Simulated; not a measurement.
ClHZn, SMILES [Cl][ZnH], an active-space calculation

Computed with an electronic-structure code, Python API.

Notebook, run cell by cell (the value of a cell's last expression is shown):

```python
import dft as az
```

```python
BASIS_SET = "def2-SVP"
```

```python
geometry_ang = [
    ("Cl", (1.668, -0.5493, 0.8447)),
    ("Zn", (-0.1513, -0.1191, -0.0928)),
    ("H", (-1.5276, 0.6037, -0.7651)),
]
clhzn = az.Crystal.molecule()
for symbol, xyz in geometry_ang:
    clhzn = clhzn.atom(symbol, xyz)
```

```python
job = (
    clhzn.calculation()
    .basis(gaussian=BASIS_SET)
    .correlation(active_electrons=4, active_orbitals=4)
)
for method in ["sc_nevpt2"]:
    summary = (job if method is None else job.correlation(method)).run(threads=1, pin="off").report
    space = summary["configurations"]
    state = space["states"][0]
    print(method or "casscf", f"total {summary['free_energy_ev'] / 27.211386246:.6f} Ha, active-space state {state['energy']['hartree']:.6f} Ha, mean field {summary['reference_energy_ev'] / 27.211386246:.6f} Ha")
    print("  determinants", state["n_determinants"], " natural occupations", [round(n, 3) for n in space["natural_occupations"]])
print("effectively unpaired electrons, sum of min(n, 2 - n):", round(sum(min(n, 2 - n) for n in space["natural_occupations"]), 3))
```

    sc_nevpt2 total -2238.034424 Ha, active-space state -2237.559187 Ha, mean field -2237.534286 Ha
      determinants 36  natural occupations [1.99, 1.964, 0.036, 0.009]
    effectively unpaired electrons, sum of min(n, 2 - n): 0.091

What to keep in mind:
- These settings explore the input space; basis and method may be short of convergence.
- The geometry is a force-field or estimated start, not a minimum of this method, and the basis set is short of its limit. The active space starts as a window about the frontier orbitals and is then optimised, not chosen by chemistry.
- It ran for 2.8 s on 1 thread of Arm Neoverse V2, on a shared host, peak memory 0.18 GiB.

(Lines on the test bed's own set-up are left out of the output.)
